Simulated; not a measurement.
# CdCl2: the cost of one run

Program: an electronic-structure code. Level of theory: DFT PBE, scalar-relativistic, plane waves, PAW. These are calculated values, not measurements.

1 further run of the same task is left out (set aside as unsound or not needed). Runs told in other sessions of the task aren't counted.

## 1. The system as given

Symmetry: C2/c, No. 15, monoclinic system. Conventional cell: a = 10.723 Å, b = 7.838 Å, c = 7.029 Å, α = 90.00°, β = 130.28°, γ = 90.00°. Cd (site symmetry 2) has 4 Cl at 2.52 Å in its first shell of neighbours. Around Cl (site symmetry 1) lie 2 Cd at 2.52 Å.

Coordinates:

```cif
data_structure
_symmetry_space_group_name_H-M 'C2/c'
_symmetry_Int_Tables_number 15
_cell_length_a 10.7234
_cell_length_b 7.8382
_cell_length_c 7.0288
_cell_angle_alpha 90.000
_cell_angle_beta 130.277
_cell_angle_gamma 90.000
_cell_volume 450.73
loop_
_atom_site_label
_atom_site_type_symbol
_atom_site_symmetry_multiplicity
_atom_site_Wyckoff_symbol
_atom_site_fract_x
_atom_site_fract_y
_atom_site_fract_z
_atom_site_occupancy
Cd1 Cd 4 e 0.00000 0.99826 0.25000 1
Cl1 Cl 8 f 0.34488 0.66443 0.34613 1
```

It is the end of an earlier relaxation with the same method, from a database cell with other species swapped in; it is a trial structure. At a tolerance of 0.02 Å it has space group C2/c (No. 15); it has 37.56 Å³/atom, an uncorrected energy of -1.09 eV/atom over the elements.

## 2. Static run: bands, density of states and charges

input.yaml reads:

```yaml
crystal:
  lattice:
    - [5.4242040693, -3.9191041612, -0.0490704975]
    - [5.4242040693, 3.9191041612, -0.0490704975]
    - [-4.5680295926, 0.0, 5.3419772054]
  atoms:
    - { symbol: Cd, position: [-0.0017411231, 1.0017411231, 0.25] }
    - { symbol: Cd, position: [1.0017411231, -0.0017411231, 0.75] }
    - { symbol: Cl, position: [0.3195498352, 0.9906987164, 0.6563815919] }
    - { symbol: Cl, position: [0.0093012836, 0.6804501648, 0.8436184081] }
    - { symbol: Cl, position: [0.9906987164, 0.3195498352, 0.1563815919] }
    - { symbol: Cl, position: [0.6804501648, 0.0093012836, 0.3436184081] }
basis:
  ecutwfc: 420
kpoints:
  mp_grid: { grid: [4, 4, 4] }
  band_path:
    path:
      - [[0.0, 0.0, 0.0], [0.47947834, -0.47947834, 0.0]]
      - [[0.52052166, 0.47947834, 0.0], [0.5, 0.5, 0.0], [0.0, 0.0, 0.0], [0.0, 0.0, 0.5], [0.24685767, -0.24685767, 0.5]]
      - [[-0.24685767, -0.75314233, 0.5], [-0.5, -0.5, 0.5], [0.0, 0.0, 0.0]]
      - [[0.0, -0.5, 0.5], [0.0, 0.0, 0.0], [0.5, 0.0, 0.0]]
    npoints: 14
hamiltonian:
  xc: pbe
scf:
  occupations: { method: gaussian, width: 0.02 }
  n_extra_bands: 15
output:
  forces: true
  stress: true
  eigenvalues: true
  populations: true
  dos: { projected: true, de: 0.02, nscf_kmesh: { grid: [6, 6, 6] } }
  bader: true
  write_density: true
  write_potential: true
  elf: true
  volumetric_format: npy
```

Command:

```bash
dft run input.yaml --threads 1 --pin off --max-ram 2560MiB --backend cpu --events-out ev --progress --plain --runs-dir out
```

**Question.** How long does this run take on 1 thread of AMD EPYC 9R14 (Zen 4), shared host, and how much memory does it need?

About 71 s, with a peak of 1 GiB.
